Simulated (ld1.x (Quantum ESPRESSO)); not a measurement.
# Br: generating and testing an ultrasoft potential

Do these settings give a usable potential? It is generated, then checked for transferability, scattering, ghosts and hardness.

Method: ld1.x (Quantum ESPRESSO) 7.5, PBE, scalar-relativistic.

### Step 1. Starting point

The settings as typed:

| Item | Value |
| --- | --- |
| element | bromine (Br, Z = 35) |
| type | ultrasoft |
| frozen core | [Ar] 3d10 |
| valence charge | 7 |
| reference configuration | 4s2 4p5 |
| partial waves | 4s (bound): rcut 1.25, rcutus 1.50 bohr; 4s channel at -0.1 Ry: rcut 1.25, rcutus 1.50 bohr; 4p (bound): rcut 0.95, rcutus 1.24 bohr; 4p channel at -0.2 Ry: rcut 0.95, rcutus 1.24 bohr; 4d channel at 0.25 Ry: rcut 1.00, rcutus 1.35 bohr |
| local potential | all-electron potential smoothed inside 1.45 bohr (lloc = -1) |
| core correction | not asked for |
| augmentation charge | built from norm-conserving waves at rcut, not smoothed further |

An earlier all-electron run gives the scale for the radii.

All-electron outer shells of the reference configuration (PBE, scalar-relativistic, ld1.x):

```
shell  level (eV)  outermost node (bohr)  outermost maximum (bohr)
   3p     -173.49                   0.21                      0.48
   3d      -66.72                      –                      0.43
   4s      -20.13                   0.67                      1.41
   4p       -7.86                   0.70                      1.66
```

### Step 2. Generating the potential

Contents of Br.in:

```
 &input
   title='Br', zed=35., rel=1, dft='PBE', iswitch=3,
   config='[Ar] 3d10 4s2 4p5 4d-2',
   nld=3, rlderiv=1.65, eminld=-3.0, emaxld=5.0, deld=0.02
 /
 &inputp
   pseudotype=3, tm=.true., lloc=-1, rcloc=1.45,
   nlcc=.false.,
   file_pseudopw='Br.UPF', file_wfcaegen='ae.wfc', file_wfcncgen='nc.wfc', file_beta='beta', file_chi='chi', file_wfcusgen='us.wfc'
 /
5
4S  1  0   2.00   0.00  1.25  1.50  0.0
4S  1  0   0.00  -0.10  1.25  1.50  0.0
4P  2  1   5.00   0.00  0.95  1.24  0.0
4P  2  1   0.00  -0.20  0.95  1.24  0.0
4D  3  2  -2.00   0.25  1.00  1.35  0.0
 &test
   configts(1)='4s2 4p5'
 /
```

Run with:

```sh
$ ld1.x < Br.in > Br.out
```

Output in Br.out (without the banner and most projector matrices):

```text
     Program LD1 v.7.5

     !!!!!!!!!!!!!!!!!!! WARNING !!!!!!!!!!!!!!!!!!!!!!!
     Message from routine ld1_readin:
     US requires at least two energies per channel 4D
     !!!!!!!!!!!!!!!!!!!!!!!!!!!!!!!!!!!!!!!!!!!!!!!!!!!
     --------------------------- All-electron run ----------------------------

     Br
     scalar relativistic calculation

     atomic number is 35.00
     dft =PBE   lsd =0 sic =0 latt =0  beta=0.20 tr2=1.0E-14
     Exchange-correlation= PBE
                           (   1   4   3   4   0   0   0)
     mesh =1213 r(mesh) =  98.95369 a.u. xmin = -7.00 dx = 0.01250
     1 Ry =  13.60569312 eV, c = 137.03599908

     n l     nl                  e(Ry)          e(Ha)          e(eV)
     1 0     1S 1( 2.00)      -978.8645      -489.4322    -13318.1300
     2 0     2S 1( 2.00)      -127.3806       -63.6903     -1733.1013
     2 1     2P 1( 6.00)      -112.3470       -56.1735     -1528.5587
     3 0     3S 1( 2.00)       -17.4982        -8.7491      -238.0753
     3 1     3P 1( 6.00)       -12.7514        -6.3757      -173.4923
     3 2     3D 1(10.00)        -4.9037        -2.4519       -66.7184
     4 0     4S 1( 2.00)        -1.4798        -0.7399       -20.1342
     4 1     4P 1( 5.00)        -0.5777        -0.2888        -7.8596

     final scf error:  9.2E-15 reached in  38 iterations

     Etot =   -5212.829535 Ry,   -2606.414768 Ha,  -70924.158959 eV

     Ekin =    5325.613312 Ry,    2662.806656 Ha,   72458.660419 eV
     Encl =  -12569.667307 Ry,   -6284.833654 Ha, -171019.036043 eV
     Eh   =    2215.406330 Ry,    1107.703165 Ha,   30142.138670 eV
     Exc  =    -184.181870 Ry,     -92.090935 Ha,   -2505.922004 eV

     normalization and overlap integrals

     s(1S/1S) =  1.000000  <r> =   0.0427  <r2> =    0.0025  r(max) =   0.0279
     s(2S/2S) =  1.000000  <r> =   0.1895  <r2> =    0.0424  r(max) =   0.1584
     s(2P/2P) =  1.000000  <r> =   0.1654  <r2> =    0.0335  r(max) =   0.1280
     s(3S/3S) =  1.000000  <r> =   0.5514  <r2> =    0.3498  r(max) =   0.4817
     s(3P/3P) =  1.000000  <r> =   0.5641  <r2> =    0.3728  r(max) =   0.4817
     s(3D/3D) =  1.000000  <r> =   0.5904  <r2> =    0.4326  r(max) =   0.4305
     s(4S/4S) =  1.000000  <r> =   1.6749  <r2> =    3.2214  r(max) =   1.4115
     s(4P/4P) =  1.000000  <r> =   2.1055  <r2> =    5.2358  r(max) =   1.6606

     ------------------------ End of All-electron run ------------------------

     --------------------- Generating US pseudopotential ---------------------

      Generating local potential from pseudized AE potential:
      Matching radius rcloc =   1.4500

      Local pseudo, rcloc= 1.447 Estimated cut-off energy=    11.75 Ry

      Wfc   4S  rcut= 1.246  Using Troullier-Martins method
      Wfc-us  4S rcutus= 1.484  Estimated cut-off energy=    20.52 Ry

      Wfc   4S  rcut= 1.246  Using Troullier-Martins method
      Wfc-us  4S rcutus= 1.484  Estimated cut-off energy=    22.81 Ry

      Wfc   4P  rcut= 0.946  Using Troullier-Martins method
      Wfc-us  4P rcutus= 1.246  Estimated cut-off energy=    45.01 Ry

      Wfc   4P  rcut= 0.946  Using Troullier-Martins method
      Wfc-us  4P rcutus= 1.246  Estimated cut-off energy=    45.41 Ry

      Wfc   4D  rcut= 0.995  Using Troullier-Martins method
      Wfc-us  4D rcutus= 1.343  Estimated cut-off energy=    56.10 Ry

     ------------------- End of pseudopotential generation -------------------

     [... the all-electron block is printed once more ...]


     Computing logarithmic derivative in   1.65024
     Message from routine run_pseudo:
     Warning: convergence not achieved
     Computing logarithmic derivative in   1.65024
     Computing the partial wave expansion
     R is outside the sphere for l=    0 j= 0.00
     R is outside the sphere for l=    0 j= 0.00
     R is outside the sphere for l=    1 j= 0.00
     R is outside the sphere for l=    1 j= 0.00
     R is outside the sphere for l=    2 j= 0.00

     ---------------------- Testing the pseudopotential ----------------------

     Br
     scalar relativistic calculation

     atomic number is 35.00   valence charge is  7.00
     dft =PBE   lsd =0 sic =0 latt =0  beta=0.20 tr2=1.0E-14
     mesh =1213 r(mesh) =  98.95369 xmin = -7.00 dx = 0.01250

     n l     nl             e AE (Ry)        e PS (Ry)    De AE-PS (Ry)
     1 0     4S   1( 2.00)       -1.47984       -1.47985        0.00001
     2 1     4P   1( 5.00)       -0.57767       -0.57767        0.00000

     eps = 2.7E-11  iter =201

     Etot =   -5212.829535 Ry,   -2606.414768 Ha,  -70924.158959 eV
     Etotps =   -26.788110 Ry,     -13.394055 Ha,    -364.470801 eV

     Ekin =       8.397620 Ry,       4.198810 Ha,     114.255440 eV
     Encl =     -58.475852 Ry,     -29.237926 Ha,    -795.604499 eV
     Ehrt =      22.440079 Ry,      11.220040 Ha,     305.312834 eV
     Ecxc =      -5.151529 Ry,      -2.575765 Ha,     -70.090127 eV
     Epseu=       6.001572 Ry,       3.000786 Ha,      81.655552 eV

     ---------------------- End of pseudopotential test ----------------------
```

It took 3.9 s on 1 thread, shared host. (Generation and the later configuration tests together.)

Partial waves on a coarse radial grid (AE all-electron, PS pseudo):

| r (bohr) | 4s AE | 4s PS |
| --- | --- | --- |
| 0.075 | 0.1237 | 0.0567 |
| 0.150 | 0.2456 | 0.1135 |
| 0.225 | -0.0045 | 0.1709 |
| 0.300 | -0.2724 | 0.2288 |
| 0.375 | -0.4118 | 0.2872 |
| 0.450 | -0.4137 | 0.3462 |
| 0.525 | -0.3171 | 0.4053 |
| 0.600 | -0.1648 | 0.4642 |
| 0.675 | 0.0098 | 0.5223 |
| 0.750 | 0.1841 | 0.5789 |
| 0.825 | 0.3447 | 0.6331 |
| 0.900 | 0.4847 | 0.6840 |
| 0.975 | 0.6011 | 0.7307 |
| 1.050 | 0.6939 | 0.7721 |
| 1.125 | 0.7645 | 0.8073 |
| 1.200 | 0.8151 | 0.8355 |
| 1.275 | 0.8480 | 0.8559 |
| 1.350 | 0.8658 | 0.8678 |
| 1.425 | 0.8707 | 0.8709 |
| 1.500 | 0.8650 | 0.8650 |
| 1.575 | 0.8507 | 0.8507 |
| 1.650 | 0.8295 | 0.8295 |
| 1.725 | 0.8031 | 0.8031 |
| 1.800 | 0.7727 | 0.7727 |
| 1.875 | 0.7396 | 0.7396 |
| 1.950 | 0.7048 | 0.7048 |

### Step 3. Testing the new file in other configurations

Contents of Br.test.in:

```
 &input
   title='Br', zed=35., rel=1, dft='PBE', iswitch=2,
   config='[Ar] 3d10 4s2 4p5 4d-2'
 /
 &test
   file_pseudo='Br.UPF', nconf=8,
   configts(1)='4s2 4p5',
   configts(2)='4s2 4p4',
   configts(3)='4s2 4p3',
   configts(4)='4s2 4p2',
   configts(5)='4s2 4p4.5',
   configts(6)='4s1 4p6',
   configts(7)='4s2 4p1',
   configts(8)='4s1 4p5'
 /
```

Run with:

```sh
$ ld1.x < Br.test.in > Br.test.out
```

Br.test.out, the pseudopotential blocks, each with the warnings that came before it:

```text
     Warning: convergence not achieved
     ---------------------- Testing the pseudopotential ----------------------

     Br
     scalar relativistic calculation

     atomic number is 35.00   valence charge is  7.00
     dft =PBE   lsd =0 sic =0 latt =0  beta=0.20 tr2=1.0E-14
     mesh =1213 r(mesh) =  98.95369 xmin = -7.00 dx = 0.01250

     n l     nl             e AE (Ry)        e PS (Ry)    De AE-PS (Ry)
     1 0     4S   1( 2.00)       -1.47984       -1.47985        0.00001
     2 1     4P   1( 5.00)       -0.57767       -0.57767        0.00000

     eps = 4.7E-10  iter =201

     Etot =   -5212.829535 Ry,   -2606.414768 Ha,  -70924.158959 eV
     Etotps =   -26.788110 Ry,     -13.394055 Ha,    -364.470801 eV

     Ekin =       8.397620 Ry,       4.198810 Ha,     114.255440 eV
     Encl =     -58.475852 Ry,     -29.237926 Ha,    -795.604499 eV
     Ehrt =      22.440079 Ry,      11.220040 Ha,     305.312834 eV
     Ecxc =      -5.151529 Ry,      -2.575765 Ha,     -70.090127 eV
     Epseu=       6.001572 Ry,       3.000786 Ha,      81.655552 eV

     ---------------------- End of pseudopotential test ----------------------

     Warning: convergence not achieved
     ---------------------- Testing the pseudopotential ----------------------

     Br
     [...]
     n l     nl             e AE (Ry)        e PS (Ry)    De AE-PS (Ry)
     1 0     4S   1( 2.00)       -2.23398       -2.23519        0.00121
     2 1     4P   1( 4.00)       -1.28406       -1.28462        0.00056

     eps = 4.7E-10  iter =201

     Etot =   -5211.906836 Ry,   -2605.953418 Ha,  -70911.604995 eV
     Etotps =   -25.865030 Ry,     -12.932515 Ha,    -351.911666 eV
     dEtot_ae =       0.922699 Ry
     dEtot_ps =       0.923079 Ry,   Delta E=      -0.000380 Ry

     [...]
     ---------------------- End of pseudopotential test ----------------------

     Warning: convergence not achieved
     ---------------------- Testing the pseudopotential ----------------------

     Br
     [...]
     n l     nl             e AE (Ry)        e PS (Ry)    De AE-PS (Ry)
     1 0     4S   1( 2.00)       -3.07502       -3.07877        0.00374
     2 1     4P   1( 3.00)       -2.07453       -2.07643        0.00191

     eps = 9.1E-11  iter =201

     Etot =   -5210.233974 Ry,   -2605.116987 Ha,  -70888.844544 eV
     Etotps =   -24.190715 Ry,     -12.095358 Ha,    -329.131450 eV
     dEtot_ae =       2.595562 Ry
     dEtot_ps =       2.597394 Ry,   Delta E=      -0.001833 Ry

     [...]
     ---------------------- End of pseudopotential test ----------------------

     Warning: convergence not achieved
     ---------------------- Testing the pseudopotential ----------------------

     Br
     [...]
     n l     nl             e AE (Ry)        e PS (Ry)    De AE-PS (Ry)
     1 0     4S   1( 2.00)       -3.98388       -3.99174        0.00786  !
     2 1     4P   1( 2.00)       -2.93163       -2.93508        0.00345

     eps = 2.0E-11  iter =201

     Etot =   -5207.736308 Ry,   -2603.868154 Ha,  -70854.862071 eV
     Etotps =   -21.689892 Ry,     -10.844946 Ha,    -295.106016 eV
     dEtot_ae =       5.093227 Ry
     dEtot_ps =       5.098218 Ry,   Delta E=      -0.004990 Ry

     [...]
     ---------------------- End of pseudopotential test ----------------------

     Warning: convergence not achieved
     ---------------------- Testing the pseudopotential ----------------------

     Br
     [...]
     n l     nl             e AE (Ry)        e PS (Ry)    De AE-PS (Ry)
     1 0     4S   1( 2.00)       -1.84438       -1.84486        0.00047
     2 1     4P   1( 4.50)       -0.91887       -0.91905        0.00019

     eps = 5.8E-10  iter =201

     Etot =   -5212.456550 Ry,   -2606.228275 Ha,  -70919.084238 eV
     Etotps =   -26.415018 Ry,     -13.207509 Ha,    -359.394623 eV
     dEtot_ae =       0.372985 Ry
     dEtot_ps =       0.373092 Ry,   Delta E=      -0.000107 Ry

     [...]
     ---------------------- End of pseudopotential test ----------------------

     Warning: convergence not achieved
     ---------------------- Testing the pseudopotential ----------------------

     Br
     [...]
     n l     nl             e AE (Ry)        e PS (Ry)    De AE-PS (Ry)
     1 0     4S   1( 1.00)       -1.53798       -1.53570       -0.00227
     2 1     4P   1( 6.00)       -0.62168       -0.62176        0.00009

     eps = 2.6E-10  iter =201

     Etot =   -5211.920279 Ry,   -2605.960139 Ha,  -70911.787892 eV
     Etotps =   -25.880270 Ry,     -12.940135 Ha,    -352.119010 eV
     dEtot_ae =       0.909257 Ry
     dEtot_ps =       0.907840 Ry,   Delta E=       0.001417 Ry

     [...]
     ---------------------- End of pseudopotential test ----------------------

     Warning: convergence not achieved
     ---------------------- Testing the pseudopotential ----------------------

     Br
     [...]
     n l     nl             e AE (Ry)        e PS (Ry)    De AE-PS (Ry)
     1 0     4S   1( 2.00)       -4.94764       -4.96041        0.01278  !
     2 1     4P   1( 1.00)       -3.84312       -3.84458        0.00146

     eps = 2.0E-12  iter =201

     Etot =   -5204.353576 Ry,   -2602.176788 Ha,  -70808.837653 eV
     Etotps =   -18.303475 Ry,      -9.151738 Ha,    -249.031470 eV
     dEtot_ae =       8.475960 Ry
     dEtot_ps =       8.484634 Ry,   Delta E=      -0.008675 Ry

     [...]
     ---------------------- End of pseudopotential test ----------------------

     Warning: convergence not achieved
     ---------------------- Testing the pseudopotential ----------------------

     Br
     [...]
     n l     nl             e AE (Ry)        e PS (Ry)    De AE-PS (Ry)
     1 0     4S   1( 1.00)       -2.29409       -2.29196       -0.00213
     2 1     4P   1( 5.00)       -1.33246       -1.33308        0.00062

     eps = 1.1E-09  iter =201

     Etot =   -5210.951055 Ry,   -2605.475528 Ha,  -70898.600937 eV
     Etotps =   -24.910604 Ry,     -12.455302 Ha,    -338.926030 eV
     dEtot_ae =       1.878480 Ry
     dEtot_ps =       1.877506 Ry,   Delta E=       0.000974 Ry

     [...]
     ---------------------- End of pseudopotential test ----------------------
```

The tests as a table, with energies relative to 4s2 4p5. A star marks tests that logged a warning.

| valence configuration | charge | ΔE all-electron (eV) | error AE − PS (meV) |
| --- | --- | --- | --- |
| 4s2 4p4 * | +1 | 12.554 | -5.2 |
| 4s2 4p3 * | +2 | 35.314 | -25 |
| 4s2 4p2 * | +3 | 69.297 | -68 |
| 4s2 4p4.5 * | +0.5 | 5.075 | -1.5 |
| 4s1 4p6 * | 0 | 12.371 | +19 |
| 4s2 4p1 * | +4 | 115.321 | -118 |
| 4s1 4p5 * | +1 | 25.558 | +13 |

### Step 4. Logarithmic derivatives

Taken from the files of the generation run. The phase is arctan(r·u′/u) with u = r·R, unwrapped, with energies in Ry. A pole is an energy at which the radial function vanishes at the test radius. The pseudo phase is shifted by a multiple of π to meet the all-electron one at the reference energy. Levels narrower than the energy grid can be missing from the poles. The last column is the largest difference on the grid between −1 and +1 Ry.

```tsv
channel	radius (bohr)	reference (Ry)	poles AE	poles PS	window around the reference with phases within 0.05 rad (Ry)	largest difference near zero (rad)
s	1.65	-1.48	2.98	3.00	the whole range	0.000
p	1.65	-0.58	none	none	the whole range	0.000
d	1.65	0.25	none	4.47	below 1.4	0.007
```

Phases (rad) along the scan:

| E (Ry) | d AE | d PS | s AE | s PS |
| --- | --- | --- | --- | --- |
| -3.00 | 1.285 | 1.257 | 0.737 | 0.736 |
| -2.52 | 1.260 | 1.238 | 0.460 | 0.460 |
| -2.04 | 1.232 | 1.215 | 0.027 | 0.026 |
| -1.56 | 1.200 | 1.187 | -0.477 | -0.477 |
| -1.08 | 1.161 | 1.152 | -0.860 | -0.860 |
| -0.60 | 1.112 | 1.108 | -1.096 | -1.096 |
| -0.12 | 1.048 | 1.047 | -1.242 | -1.242 |
| 0.36 | 0.962 | 0.962 | -1.339 | -1.339 |
| 0.84 | 0.837 | 0.830 | -1.407 | -1.407 |
| 1.32 | 0.648 | 0.609 | -1.458 | -1.458 |
| 1.80 | 0.358 | 0.212 | -1.498 | -1.498 |
| 2.28 | -0.051 | -0.384 | -1.531 | -1.531 |
| 2.76 | -0.485 | -0.905 | -1.559 | -1.558 |
| 3.24 | -0.819 | -1.213 | -1.583 | -1.582 |
| 3.72 | -1.039 | -1.395 | -1.605 | -1.604 |
| 4.20 | -1.183 | -1.517 | -1.626 | -1.624 |
| 4.68 | -1.282 | -1.609 | -1.645 | -1.643 |

### Step 5. Cutoff and ghost test in a Bessel basis

This step uses the generator's waves and projectors in a separate script. Basis: spherical Bessel functions vanishing at 20 bohr, q² up to the cutoff; potential fixed at the reference.

All-electron valence levels (Ry): 4s -1.4798, 4p -0.5777. The lowest levels of each channel (Ry) by cutoff; the last column sums, over occupied levels, occupation times the distance from the level at 400 Ry. A positive value at high cutoff is not a bound level.

| cutoff (Ry) | s #1 | p #1 | p #2 | d #1 | f #1 | Σ f·Δε (mRy) |
| --- | --- | --- | --- | --- | --- | --- |
| 8 | -1.4558 | -0.5879 | 0.0307 | 0.0707 | 0.1178 | 98.7 |
| 12 | -1.4711 | -0.5965 | 0.0303 | 0.0707 | 0.1178 | 110.9 |
| 21 | -1.4797 | -0.5970 | 0.0302 | 0.0707 | 0.1178 | 96.3 |
| 30 | -1.4798 | -1.0376 | -0.5557 | 0.0706 | 0.1178 | 112.2 |
| 35 | -1.4800 | -2.1661 | -0.5764 | 0.0706 | 0.1178 | 8.2 |
| 40 | -1.4801 | -2.6608 | -0.5775 | 0.0706 | 0.1178 | 2.6 |
| 50 | -1.4801 | -3.2712 | -0.5777 | 0.0706 | 0.1178 | 1.5 |
| 70 | -1.4802 | -3.4298 | -0.5779 | 0.0706 | 0.1178 | 0.4 |
| 90 | -1.4802 | -3.4338 | -0.5779 | 0.0706 | 0.1178 | 0.2 |
| 400 | -1.4802 | -3.4447 | -0.5780 | 0.0706 | 0.1178 | 0.0 |

The sum stays within 10 mRy from 35 Ry and within 1 mRy from 70 Ry. The sum leaves out empty levels, which can need more. Ghost test: ghost state, bound below the all-electron valence or empty levels of the same l: p at -46.9 eV.

### Step 6. Outcome

| quantity | value |
| --- | --- |
| cutoffs for 10 and 1 mRy, occupied levels | 35 Ry and 70 Ry |
| bound ghosts | p at -46.87 eV |
| largest test error (AE − PS) | -118 meV, for 4s2 4p1 (one of 8 tests with a warning) |
| largest phase difference near zero energy, channels read | 0.007 rad |
| lowest eigenvalue of the overlap (Bessel basis) | 0.309 (s) |

**Reading.** A bound ghost (p) makes it unfit for use: electrons can fall into a state that the atom doesn't have. By total energies transferability is fair for so large an energy: the largest error is 118 meV on 115.3 eV, for 4s2 4p1. That test lies far up in energy; among those under 40 eV, nearer to bonding, the largest error is 25 meV. By its cutoff, 35 Ry for the looser tolerance, it is soft on the atom at that tolerance. The slowest occupied level is 4p: taken alone it needs 40 Ry to come within 1 mRy, against 18 Ry for 4s. Near zero energy the phases of the channels with partial waves agree within 0.007 rad. All of this concerns the isolated atom, not yet a solid.
